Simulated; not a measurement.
# SO2: the cost of one run

Method: DFT PBE+D3(BJ), scalar-relativistic, plane waves, PAW.

## (1) The starting structure

It takes space group Aea2 (No. 41, orthorhombic). Conventional cell: a = 6.097 Å, b = 5.910 Å, c = 6.180 Å, α = 90.00°, β = 90.00°, γ = 90.00°. S (site symmetry 2) has 2 O at 1.46 Å as nearest neighbours. O (site symmetry 1) is surrounded by 1 S at 1.46 Å.

Structure file:

```cif
data_structure
_symmetry_space_group_name_H-M 'P 1'
_symmetry_Int_Tables_number 1
_cell_length_a 4.2757
_cell_length_b 4.2757
_cell_length_c 12.1943
_cell_angle_alpha 90.000
_cell_angle_beta 90.000
_cell_angle_gamma 87.436
_cell_volume 222.71
loop_
_atom_site_label
_atom_site_type_symbol
_atom_site_fract_x
_atom_site_fract_y
_atom_site_fract_z
_atom_site_occupancy
S1 S 0.00368 0.00368 0.00000 1
S2 S 0.00368 0.00368 0.50000 1
S3 S 0.50368 0.50368 0.25000 1
S4 S 0.50368 0.50368 0.75000 1
O1 O 0.72654 0.03377 0.06936 1
O2 O 0.72654 0.03377 0.56936 1
O3 O 0.03377 0.72654 0.43064 1
O4 O 0.03377 0.72654 0.93064 1
O5 O 0.22654 0.53377 0.18064 1
O6 O 0.22654 0.53377 0.68064 1
O7 O 0.53377 0.22654 0.31936 1
O8 O 0.53377 0.22654 0.81936 1
```

It is built from the cell relaxed beforehand with the same method (18.56 Å³/atom).

## (2) The reference cell

The cell is repeated 2 times, 12 atoms in all. Reference values: F = -8141.4235 eV; pressure 0.00 GPa; largest force 0.003 eV/Å; gap on the mesh 2.71 eV. It was computed beforehand with the settings of the runs below.

## (3) Next: a stacking-fault curve

The cut lies on the cell's a–b face, a (1 0 0) plane of area 18.26 Å², between layers 1.36 Å apart (O below, O above); the cell is 12.2 Å thick. Vector c is tilted by f times 1·a − 1·b (length 5.910 Å) with the atoms' Cartesian places fixed: one unrelaxed fault per cell.

## (4) At f = 0.167

input.yaml

```yaml
crystal:
  lattice:
    - [0.0, -2.9549562759, -3.0902343149]
    - [0.0, 2.9549562759, -3.0902343149]
    - [12.1943317793, -0.9851824224, 0.0]
  atoms:
    - { symbol: S, position: [-0.1421813207, 0.1495436793, 0.875] }
    - { symbol: S, position: [-0.0588313207, 0.0661936793, 0.375] }
    - { symbol: S, position: [0.4828436793, 0.5245186793, 0.125] }
    - { symbol: S, position: [0.3994936793, 0.6078686793, 0.625] }
    - { symbol: O, position: [0.5691194877, 0.1911993331, 0.9443641153] }
    - { symbol: O, position: [0.6524694877, 0.1078493331, 0.4443641153] }
    - { symbol: O, position: [-0.0171756669, 0.7774944877, 0.3056358847] }
    - { symbol: O, position: [-0.1005256669, 0.8608444877, 0.8056358847] }
    - { symbol: O, position: [0.2172704837, 0.5430483371, 0.0556358847] }
    - { symbol: O, position: [0.1339204837, 0.6263983371, 0.5556358847] }
    - { symbol: O, position: [0.5013733371, 0.2589454837, 0.1943641153] }
    - { symbol: O, position: [0.4180233371, 0.3422954837, 0.6943641153] }
basis:
  ecutwfc: 420
kpoints:
  mp_grid: { grid: [5, 5, 2] }
hamiltonian:
  xc: pbe
  dispersion: d3bj
scf:
  occupations: { method: gaussian, width: 0.05 }
output:
  forces: true
  stress: true
  eigenvalues: true
```

On the command line:

```bash
$ dft run input.yaml --threads 2 --pin off --max-ram 5120MiB --backend cpu --events-out ev --progress --plain --runs-dir out
```

Q: Estimate wall time and peak memory on 2 threads of Arm Neoverse V1, shared host.

About 12 s, with a peak of 0.51 GiB.
